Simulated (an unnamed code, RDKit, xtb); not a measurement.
# C2H9NOSi2: which of the isomers drawn lies lowest?

A sample of isomers of C2H9NOSi2 is drawn. Aim: find which of them has the lowest free energy at 298.15 K, then its properties. The sample is small against all isomers, and the most stable one of this formula need not be in it.

The funnel: GFN2-xTB relaxations, single points with a density functional, relaxations at PBE0-D3(BJ)/def2-SVP, harmonic vibrations (at GFN2-xTB), and a last energy at a higher level. All values are calculated.

## Step 1: Drawing up candidates

Isomers were taken from a list of plausible structures; this is a sample, not all of them. That gives 4 candidates.

| label | SMILES | spin |
| --- | --- | --- |
| c110 | C=C[SiH2]N[SiH2]O | singlet |
| c168 | C=C[Si@@H](O)N[SiH3] | singlet |
| c554 | C=CN([SiH3])[SiH2]O | singlet |
| c904 | C=C[SiH2]N(O)[SiH3] | singlet |

Candidates are built by distance geometry, with a force field where one applies, in up to four conformers (letters a to d).

## Step 2: Cheap relaxation of all starts

All 14 starts are relaxed the same way. One of them, c554b (taken from a list of positional isomers, embedded by distance geometry and MMFF94), in full:

The input, start.xyz:

```xyz
15
c554b
C     -0.415822     0.342357     3.677180
C     -0.644396     1.104933     2.541280
N      0.224429     1.356120     1.505630
O     -1.107816     3.551371     0.694478
Si     1.748375     0.696343     1.125459
Si    -0.179266     2.332701     0.105347
H      0.546505    -0.145271     3.903411
H     -1.263735     0.228647     4.369325
H     -1.621817     1.573824     2.419470
H      2.754327     1.770691     0.891275
H      2.193800    -0.150252     2.282783
H      1.634396    -0.159692    -0.073032
H      0.958326     2.920740    -0.541294
H     -0.979526     1.474219    -0.799611
H     -0.823674     3.826461     1.606094
```

The run is started by

```console
$ xtb start.xyz --gfn 2 --opt
```

Standard output (excerpt; [...] marks lines left out):

```text
* xtb version 6.7.1
[...]
          :  # basis functions                  45          :
[...]
          :  # electrons                        36          :
[...]
          :  Hamiltonian                  GFN2-xTB          :
[...]
          :  net charge                          0          :
          :  unpaired electrons                  0          :
[...]
   *** convergence criteria satisfied after 14 iterations ***
[...]
   *** GEOMETRY OPTIMIZATION CONVERGED AFTER 41 ITERATIONS ***
[...]
   *** convergence criteria satisfied after 3 iterations ***
[...]
         ::                     SUMMARY                     ::
         :::::::::::::::::::::::::::::::::::::::::::::::::::::
         :: total energy             -19.394110184322 Eh    ::
         :: gradient norm              0.000771294135 Eh/a0 ::
         :: HOMO-LUMO gap              4.489023120920 eV    ::
         ::.................................................::
         :: SCC energy               -19.623152437820 Eh    ::
         :: -> isotropic ES            0.062050631538 Eh    ::
         :: -> anisotropic ES          0.005817046057 Eh    ::
         :: -> anisotropic XC          0.005286861682 Eh    ::
         :: -> dispersion             -0.011823981695 Eh    ::
         :: repulsion energy           0.229042253498 Eh    ::
         :: add. restraining           0.000000000000 Eh    ::
         :: total charge              -0.000000000000 e     ::
         :::::::::::::::::::::::::::::::::::::::::::::::::::::
[...]
        18        2.0000           -0.3519454              -9.5769 (HOMO)
        19                         -0.1869768              -5.0879 (LUMO)
[...]
     #   Z          covCN         q      C6AA      α(0)
     1   6 C        2.838    -0.141    31.619     9.215
     2   6 C        2.965     0.027    27.396     8.585
     3   7 N        2.552    -0.363    29.387     8.051
     4   8 O        1.576    -0.476    22.441     6.392
     5  14 Si       3.764     0.498    96.979    18.846
     6  14 Si       3.636     0.558    96.249    18.817
     7   1 H        0.926     0.024     2.671     2.556
     8   1 H        0.926     0.029     2.604     2.523
     9   1 H        0.925     0.014     2.830     2.631
    10   1 H        0.919    -0.117     6.186     3.890
    11   1 H        0.918    -0.090     5.242     3.581
    12   1 H        0.918    -0.095     5.402     3.635
    13   1 H        0.920    -0.102     5.619     3.707
    14   1 H        0.920    -0.072     4.681     3.384
[...]
     #   Z sym  total        # sym  WBO       # sym  WBO       # sym  WBO
 ---------------------------------------------------------------------------
     1   6 C    3.976 --     2 C    1.854     8 H    0.976     7 H    0.971
                             3 N    0.100
     2   6 C    3.974 --     1 C    1.854     3 N    1.170     9 H    0.967
     3   7 N    3.407 --     2 C    1.170     5 Si   0.975     6 Si   0.958
                             1 C    0.100
     4   8 O    2.178 --     6 Si   1.183    15 H    0.884
     5  14 Si   3.676 --     3 N    0.975    10 H    0.893    11 H    0.890
                            12 H    0.889
     6  14 Si   3.925 --     4 O    1.183     3 N    0.958    14 H    0.881
                            13 H    0.878
     7   1 H    0.999 --     1 C    0.971
     8   1 H    0.999 --     1 C    0.976
     9   1 H    1.000 --     2 C    0.967
[...]
molecular dipole:
                 x           y           z       tot (Debye)
 q only:        0.478       0.324      -0.182
   full:        0.300       0.353       0.131       1.223
molecular quadrupole (traceless):
[...]
          | TOTAL ENERGY              -19.394110184322 Eh   |
          | GRADIENT NORM               0.000771294135 Eh/α |
          | HOMO-LUMO GAP               4.489023120920 eV   |
           -------------------------------------------------
[...]
```

## Step 3: What the search left

14 of the 14 relaxations converged. 14 distinct structures remain:

| label | start | SMILES after | spin | energy (kcal/mol) |
| --- | --- | --- | --- | --- |
| c554b | drawn | C=CN([SiH3])[SiH2]O | singlet | 0.0 |
| c554a | drawn | C=CN([SiH3])[SiH2]O | singlet | 0.5 |
| c110a | drawn | C=C[SiH2]N[SiH2]O | singlet | 14.5 |
| c110d | drawn | C=C[SiH2]N[SiH2]O | singlet | 14.5 |
| c110c | drawn | C=C[SiH2]N[SiH2]O | singlet | 14.6 |
| c110b | drawn | C=C[SiH2]N[SiH2]O | singlet | 15.0 |
| c168c | drawn | C=C[Si@@H](O)N[SiH3] | singlet | 15.9 |
| c168a | drawn | C=C[Si@@H](O)N[SiH3] | singlet | 16.2 |
| c168b | drawn | C=C[Si@@H](O)N[SiH3] | singlet | 16.2 |
| c168d | drawn | C=C[Si@@H](O)N[SiH3] | singlet | 16.8 |
| c904d | drawn | C=C[SiH2]N(O)[SiH3] | singlet | 80.3 |
| c904a | drawn | C=C[SiH2]N(O)[SiH3] | singlet | 80.6 |
| c904c | drawn | C=C[SiH2]N(O)[SiH3] | singlet | 80.7 |
| c904b | drawn | C=C[SiH2]N(O)[SiH3] | singlet | 80.7 |

## Step 4: Screening with a density functional

A choice of the minima (the low ones first, few conformers of a pattern, up to a cap) and the lowest that fell apart get a single point at r2SCAN-D4/def2-SVP on the tight-binding geometry, and one at HF/STO-3G for comparison. The lowest singlets are also tried as triplets at the same geometry (label ending in t). Within 40 kcal/mol but not screened, among others: c110c, c110b, c168b, c168d. The first, c554b:

The input, input.yaml:

```yaml
crystal:
  periodic: [false, false, false]
  atoms:
    - {symbol: C, position_ang: [-0.425101, 0.154603, 3.358804]}
    - {symbol: C, position_ang: [-0.588524, 1.057615, 2.401992]}
    - {symbol: "N", position_ang: [0.315861, 1.396428, 1.407824]}
    - {symbol: O, position_ang: [-1.259471, 3.613856, 0.839672]}
    - {symbol: Si, position_ang: [1.831984, 0.535491, 1.302103]}
    - {symbol: Si, position_ang: [-0.214076, 2.550657, 0.201782]}
    - {symbol: H, position_ang: [0.465846, -0.440845, 3.452095]}
    - {symbol: H, position_ang: [-1.199588, -0.011929, 4.085570]}
    - {symbol: H, position_ang: [-1.514354, 1.617613, 2.361546]}
    - {symbol: H, position_ang: [2.533700, 1.102821, 0.154420]}
    - {symbol: H, position_ang: [2.586677, 0.763476, 2.537844]}
    - {symbol: H, position_ang: [1.576298, -0.890752, 1.088516]}
    - {symbol: H, position_ang: [0.995140, 3.213636, -0.270817]}
    - {symbol: H, position_ang: [-1.040604, 1.928221, -0.823113]}
    - {symbol: H, position_ang: [-1.039685, 4.132301, 1.609557]}
basis:
  gaussian:
    orbitals: def2-SVP
hamiltonian:
  xc: {name: r2SCAN}
  dispersion: d4
scf:
  lower_state_search: "off"
output: {orbitals: {seedname: orbitals}}
```

The run is started by

```console
$ dft run input.yaml --threads 2 --pin off --max-ram 5220MiB --events-out events.jsonl --progress --plain --runs-dir runs
```

Standard output (excerpt; [...] marks lines left out):

```text
Warning: RAYON_NUM_THREADS=2 ignored (pool sized by the plan → 2); use --threads N
Functional definition: r2SCAN
  name "r2SCAN"
[...]
1545 factors; their error is unknown
[...]
mean field -21500.28598774 eV, -790.1209366323 hartree, gradient 3.6e-6 eV, S^2 0.000000; 0 other end points of the search recorded, 0 dependent functions left out
reference -21500.28599975 eV, -790.1209370735 hartree; 32, 32 occupied and 105, 105 virtual orbitals, 1545 factors
Total energy: -21500.38811307 eV, -790.1246896688 hartree
Checks for a lower state left out: stability, starts, cluster_reference, orbital_swaps, neighbouring_geometries, increment
```

Wall time 9.7 s (2 threads of Intel Xeon at 2.50GHz (Skylake/Cascade Lake), shared host); peak memory 0.18 GiB.

Relative energies in kcal/mol, each column from its lowest structure that stays in one piece:

| label | SMILES | spin | GFN2-xTB | HF/STO-3G | r2SCAN-D4/def2-SVP |
| --- | --- | --- | --- | --- | --- |
| c168c | C=C[Si@@H](O)N[SiH3] | singlet | 15.9 | 0.0 | 0.0 |
| c168a | C=C[Si@@H](O)N[SiH3] | singlet | 16.2 | 0.8 | 0.2 |
| c110d | C=C[SiH2]N[SiH2]O | singlet | 14.5 | 1.9 | 1.4 |
| c110a | C=C[SiH2]N[SiH2]O | singlet | 14.5 | 1.9 | 2.2 |
| c554b | C=CN([SiH3])[SiH2]O | singlet | 0.0 | 5.5 | 8.5 |
| c554a | C=CN([SiH3])[SiH2]O | singlet | 0.5 | 5.9 | 9.6 |
| c168ct | C=C[Si@@H](O)N[SiH3] | triplet | – | – | 94.9 |
| c110dt | C=C[SiH2]N[SiH2]O | triplet | – | – | 95.8 |

Measured from c168c, GFN2-xTB misplaces c554a by 25 kcal/mol against r2SCAN-D4/def2-SVP, so minima dropped on its energies alone could hide the lowest isomer.

## Step 5: Refinement at PBE0-D3(BJ)/def2-SVP

3 candidates are relaxed at PBE0-D3(BJ)/def2-SVP (chosen among the lowest in one piece, one conformer a pattern). The first, c168c:

The input, input.yaml:

```yaml
basis:
  gaussian: {orbitals: def2-SVP}
crystal:
  periodic: [false, false, false]
  atoms:
    - {symbol: C, position_ang: [-0.932372, 0.422134, 2.356643]}
    - {symbol: C, position_ang: [0.306374, 0.606732, 2.782645]}
    - {symbol: N, position_ang: [1.697704, -0.616767, 0.375909]}
    - {symbol: O, position_ang: [2.981381, -0.005179, 2.729577]}
    - {symbol: Si, position_ang: [1.835156, 0.510350, 1.690930]}
    - {symbol: Si, position_ang: [1.039120, -0.368804, -1.201739]}
    - {symbol: H, position_ang: [-1.142566, 0.192577, 1.324213]}
    - {symbol: H, position_ang: [-1.791220, 0.486635, 3.008490]}
    - {symbol: H, position_ang: [0.465003, 0.832822, 3.829400]}
    - {symbol: H, position_ang: [2.196156, 1.787497, 1.076895]}
    - {symbol: H, position_ang: [3.863083, -0.193728, 2.420850]}
    - {symbol: H, position_ang: [1.732515, -1.581570, 0.667097]}
    - {symbol: H, position_ang: [-0.399792, -0.074014, -1.185613]}
    - {symbol: H, position_ang: [1.754284, 0.757679, -1.798931]}
    - {symbol: H, position_ang: [1.281667, -1.620225, -1.922625]}
hamiltonian: {xc: pbe0, dispersion: d3bj}
scf: {lower_state_search: off}
relax: {f_tol: 0.006}
```

The run is started by

```console
$ dft run input.yaml --threads 2 --pin off --max-ram 5220MiB --events-out events.jsonl --progress --plain --runs-dir runs
```

Standard output (excerpt; [...] marks lines left out):

```text
Warning: RAYON_NUM_THREADS=2 ignored (pool sized by the plan → 2); use --threads N
[...]
Functional definition: PBE0
  name "PBE0"
[...]
1464 factors; integrals over basis functions are off by at most 6.1e-4 eV
[...]
mean field -21492.05331159 eV, -789.8183913641 hartree, gradient 2.2e-6 eV, S^2 0.000000; 0 other end points of the search recorded, 0 dependent functions left out
[...]
reference -21492.05334381 eV, -789.8183925480 hartree; 32, 32 occupied and 105, 105 virtual orbitals, 1464 factors
relax step   1: F+E_penalty+E_count = -21492.39108507 eV  Δ(F+E_penalty+E_count) = +0.000e0 eV  max|allowed force component| = 9.946e-1 eV/Å  Δτ_max = 0.0000 Å  (16 SCF iters, accepted)
[...]
relax step   8: F+E_penalty+E_count = -21492.58141083 eV  Δ(F+E_penalty+E_count) = -3.382e-3 eV  max|allowed force component| = 1.261e-1 eV/Å  Δτ_max = 0.0678 Å  (20 SCF iters, accepted)
[...]
Atom 6 at    -1.214459     0.013451     1.672156 Å, force     0.000493    -0.000822    -0.000389 eV/Å
Atom 7 at    -1.713507     0.517166     3.394489 Å, force     0.001105    -0.003052     0.000492 eV/Å
Atom 8 at     0.617164     1.055983     3.927247 Å, force     0.000977     0.002199     0.001103 eV/Å
Atom 9 at     2.098891     1.747449     0.983891 Å, force    -0.000026     0.000029     0.000011 eV/Å
Atom 10 at     3.832996    -0.230397     2.066845 Å, force    -0.000202    -0.000107     0.000206 eV/Å
Atom 11 at     0.823097    -1.479520     0.735276 Å, force    -0.000295    -0.000740     0.000141 eV/Å
Atom 12 at    -0.114574    -0.472022    -1.933710 Å, force     0.000008     0.000028     0.000373 eV/Å
Atom 13 at     1.831544     0.955945    -1.599897 Å, force    -0.000335    -0.000479     0.000469 eV/Å
Atom 14 at     2.092519    -1.431686    -1.987048 Å, force     0.000595    -0.000053    -0.000269 eV/Å
Dipole moment:    -0.002126    -0.142446    -0.071533 e Å
Checks for a lower state left out: stability, starts, cluster_reference, orbital_swaps, neighbouring_geometries, increment
```

Run time: 6.9 min. Hardware: 2 threads of Intel Xeon at 2.50GHz (Skylake/Cascade Lake), shared host; peak memory 0.33 GiB.

Energy change by step (eV): 0.0000, -0.1227, -0.1451, -0.1432, -0.1623, -0.1768, -0.1869, -0.1903, -0.1935, -0.1980, -0.1974, -0.2000, -0.2012, -0.2019, -0.2030, -0.2033, -0.2038, -0.2040, -0.2035, -0.2042, -0.2043, -0.2044, -0.2045, -0.2045, -0.2046, -0.2046, -0.2046, -0.2046.

After the run. Bond lengths: C1–C2 1.338 Å, C2–Si5 1.859 Å, N3–Si5 1.737 Å, O4–Si5 1.668 Å, N3–Si6 1.740 Å, C1–H7 1.096 Å, C1–H8 1.096 Å, C2–H9 1.098 Å, Si5–H10 1.494 Å, O4–H11 0.962 Å, N3–H12 1.019 Å, Si6–H13 1.497 Å, Si6–H14 1.492 Å, Si6–H15 1.498 Å. Some angles: C1–C2–Si5 122.5°, C2–Si5–N3 109.9°, C2–Si5–O4 104.3°, N3–Si5–O4 113.7°, Si5–N3–Si6 130.0°, C1–C2–H9 118.6°, Si5–C2–H9 119.0°, C2–C1–H7 121.2°, C2–C1–H8 122.4°, C2–Si5–H10 113.7°.

## Step 6: Ranking at PBE0-D3(BJ)/def2-SVP

| label | spin | r2SCAN-D4/def2-SVP (kcal/mol) | PBE0-D3(BJ)/def2-SVP, relaxed (kcal/mol) | time |
| --- | --- | --- | --- | --- |
| c168c | singlet | 0.0 | 0.0 | 6.9 min |
| c110d | singlet | 1.4 | 0.1 | 7.5 min |
| c554b | singlet | 8.5 | 9.2 | 5.5 min |

c168c: Bond lengths: C1–C2 1.338 Å, C2–Si5 1.859 Å, N3–Si5 1.737 Å, O4–Si5 1.668 Å, N3–Si6 1.740 Å, C1–H7 1.096 Å, C1–H8 1.096 Å, C2–H9 1.098 Å, Si5–H10 1.494 Å, O4–H11 0.962 Å, N3–H12 1.019 Å, Si6–H13 1.497 Å, Si6–H14 1.492 Å, Si6–H15 1.498 Å. Some angles: C1–C2–Si5 122.5°, C2–Si5–N3 109.9°, C2–Si5–O4 104.3°, N3–Si5–O4 113.7°, Si5–N3–Si6 130.0°, C1–C2–H9 118.6°, Si5–C2–H9 119.0°, C2–C1–H7 121.2°, C2–C1–H8 122.4°, C2–Si5–H10 113.7°.

c110d: Bond lengths: C1–C2 1.339 Å, C2–Si5 1.874 Å, N3–Si5 1.743 Å, N3–Si6 1.735 Å, O4–Si6 1.671 Å, C1–H7 1.096 Å, C1–H8 1.097 Å, C2–H9 1.099 Å, Si5–H10 1.495 Å, Si5–H11 1.495 Å, N3–H12 1.018 Å, Si6–H13 1.492 Å, Si6–H14 1.485 Å, O4–H15 0.962 Å. Some angles: C1–C2–Si5 122.6°, C2–Si5–N3 111.4°, Si5–N3–Si6 127.7°, N3–Si6–O4 114.3°, C1–C2–H9 118.2°, Si5–C2–H9 119.2°, C2–C1–H7 122.3°, C2–C1–H8 121.3°, C2–Si5–H10 109.4°, C2–Si5–H11 109.5°.

c554b: Bond lengths: C1–C2 1.340 Å, C2–N3 1.402 Å, N3–Si5 1.764 Å, N3–Si6 1.756 Å, O4–Si6 1.661 Å, C1–H7 1.094 Å, C1–H8 1.090 Å, C2–H9 1.097 Å, Si5–H10 1.490 Å, Si5–H11 1.495 Å, Si5–H12 1.493 Å, Si6–H13 1.489 Å, Si6–H14 1.484 Å, O4–H15 0.962 Å. Some angles: C1–C2–N3 127.1°, C2–N3–Si5 118.9°, C2–N3–Si6 117.3°, Si5–N3–Si6 123.7°, N3–Si6–O4 113.7°, C1–C2–H9 118.5°, N3–C2–H9 114.3°, C2–C1–H7 123.1°, C2–C1–H8 119.7°, N3–Si5–H10 106.7°.

## Step 7: Are they minima? Harmonic frequencies

The lowest few in one piece go on as finalists. In this search the thermal terms come from GFN2-xTB at its own nearest minimum. The first, c168c:

The input, start.xyz:

```xyz
15
c168c
C     -0.913296     0.391017     2.656476
C      0.364511     0.680409     2.927281
N      1.198961    -0.591751     0.406413
O      3.012230    -0.108107     2.552655
Si     1.721609     0.476674     1.672797
Si     1.248805    -0.388472    -1.321130
H     -1.214459     0.013451     1.672156
H     -1.713507     0.517166     3.394489
H      0.617164     1.055983     3.927247
H      2.098891     1.747449     0.983891
H      3.832996    -0.230397     2.066845
H      0.823097    -1.479520     0.735276
H     -0.114574    -0.472022    -1.933710
H      1.831544     0.955945    -1.599897
H      2.092519    -1.431686    -1.987048
```

The run is started by

```console
$ xtb start.xyz --gfn 2 --ohess tight
```

Standard output (excerpt; [...] marks lines left out):

```text
* xtb version 6.7.1
[...]
          :  # basis functions                  45          :
[...]
          :  # electrons                        36          :
[...]
          :  Hamiltonian                  GFN2-xTB          :
[...]
          :  net charge                          0          :
          :  unpaired electrons                  0          :
[...]
   *** convergence criteria satisfied after 14 iterations ***
[...]
   *** GEOMETRY OPTIMIZATION CONVERGED AFTER 67 ITERATIONS ***
[...]
   *** convergence criteria satisfied after 3 iterations ***
[...]
         ::                     SUMMARY                     ::
         :::::::::::::::::::::::::::::::::::::::::::::::::::::
         :: total energy             -19.369137277560 Eh    ::
         :: gradient norm              0.000405160976 Eh/a0 ::
         :: HOMO-LUMO gap              3.961751930001 eV    ::
         ::.................................................::
         :: SCC energy               -19.604432759399 Eh    ::
         :: -> isotropic ES            0.063811048616 Eh    ::
         :: -> anisotropic ES          0.006415686041 Eh    ::
         :: -> anisotropic XC          0.006792566983 Eh    ::
         :: -> dispersion             -0.011171028157 Eh    ::
         :: repulsion energy           0.235295481839 Eh    ::
         :: add. restraining           0.000000000000 Eh    ::
         :: total charge              -0.000000000000 e     ::
         :::::::::::::::::::::::::::::::::::::::::::::::::::::
[...]
        18        2.0000           -0.3691796             -10.0459 (HOMO)
        19                         -0.2235879              -6.0841 (LUMO)
[...]
molecular dipole:
                 x           y           z       tot (Debye)
 q only:        0.384      -0.045      -0.250
   full:        0.339      -0.220      -0.106       1.061
molecular quadrupole (traceless):
[...]
          | TOTAL ENERGY              -19.369137277568 Eh   |
          | TOTAL ENTHALPY            -19.254727474129 Eh   |
          | TOTAL FREE ENERGY         -19.301144830992 Eh   |
          | GRADIENT NORM               0.000405220437 Eh/α |
[...]
```

## Step 8: Thermal terms of the finalists

As xtb prints them, at 298.15 K, with its own treatment of low modes:

| label | SMILES | spin | lowest mode (cm⁻¹) | zero-point (kcal/mol) | G − E (kcal/mol) |
| --- | --- | --- | --- | --- | --- |
| c168c | C=C[Si@@H](O)N[SiH3] | singlet | 37 | 64.7 | 42.7 |
| c110d | C=C[SiH2]N[SiH2]O | singlet | 42 | 64.9 | 43.2 |
| c554b | C=CN([SiH3])[SiH2]O | singlet | 32 | 64.1 | 42.7 |

## Step 9: Energies at the top level

Single points at CCSD(T)/def2-SVP + MP2/def2-TZVPP - MP2/def2-SVP on the refined geometries decide the order.

c168c, CCSD(T)/def2-SVP:

The input, input.yaml:

```yaml
crystal:
  periodic: [false, false, false]
  atoms:
    - symbol: C
      position_ang: [-0.913296, 0.391017, 2.656476]
    - symbol: C
      position_ang: [0.364511, 0.680409, 2.927281]
    - symbol: "N"
      position_ang: [1.198961, -0.591751, 0.406413]
    - symbol: O
      position_ang: [3.012230, -0.108107, 2.552655]
    - symbol: Si
      position_ang: [1.721609, 0.476674, 1.672797]
    - symbol: Si
      position_ang: [1.248805, -0.388472, -1.321130]
    - symbol: H
      position_ang: [-1.214459, 0.013451, 1.672156]
    - symbol: H
      position_ang: [-1.713507, 0.517166, 3.394489]
    - symbol: H
      position_ang: [0.617164, 1.055983, 3.927247]
    - symbol: H
      position_ang: [2.098891, 1.747449, 0.983891]
    - symbol: H
      position_ang: [3.832996, -0.230397, 2.066845]
    - symbol: H
      position_ang: [0.823097, -1.479520, 0.735276]
    - symbol: H
      position_ang: [-0.114574, -0.472022, -1.933710]
    - symbol: H
      position_ang: [1.831544, 0.955945, -1.599897]
    - symbol: H
      position_ang: [2.092519, -1.431686, -1.987048]
basis:
  gaussian:
    orbitals: def2-SVP
magnetization:
  spin_polarized: false
  initial_magnetization: 0
correlation:
  method: ccsd_t
  frozen_orbitals: {O: 1, C: 1, H: 0, Si: 5, "N": 1}
```

The run is started by

```console
$ dft run input.yaml --threads 2 --pin off --max-ram 5220MiB --events-out events.jsonl --progress --plain --runs-dir runs
```

Standard output (excerpt; [...] marks lines left out):

```text
Warning: RAYON_NUM_THREADS=2 ignored (pool sized by the plan → 2); use --threads N
Functional definition: HF
  name "HF"
[...]
1360 factors; integrals over basis functions are off by at most 1.3e-3 eV
[...]
mean field -21439.70402888 eV, -787.8945907079 hartree, gradient 1.8e-6 eV, S^2 0.000000; 0 other end points of the search recorded, 0 dependent functions left out; unrestricted orbitals would lower it
14 core orbitals not correlated: weight in the atoms' cores, before any rotation towards them, 1.000 or more for the frozen orbitals, at most 0.000 for the correlated occupied ones
reference -21439.70402888 eV, -787.8945907079 hartree; 18, 18 occupied and 105, 105 virtual orbitals, 1360 factors
second order -22.20827341 eV of doubles, -0.00000000 eV of singles
cycle   1  -23.24591597 eV  change    -1.0e0 eV  update   1.1e-1
[...]
cycle   9  -24.04857404 eV  change   -9.3e-6 eV  update   1.8e-5
perturbative correction -0.69566430 eV, -0.0255651915 hartree
Total energy: -21464.44826722 eV, -788.8039246947 hartree
```

It took 62 s on 2 threads of Intel Xeon at 2.50GHz (Skylake/Cascade Lake), shared host; peak memory 0.96 GiB.

[end of part 1 of 2]
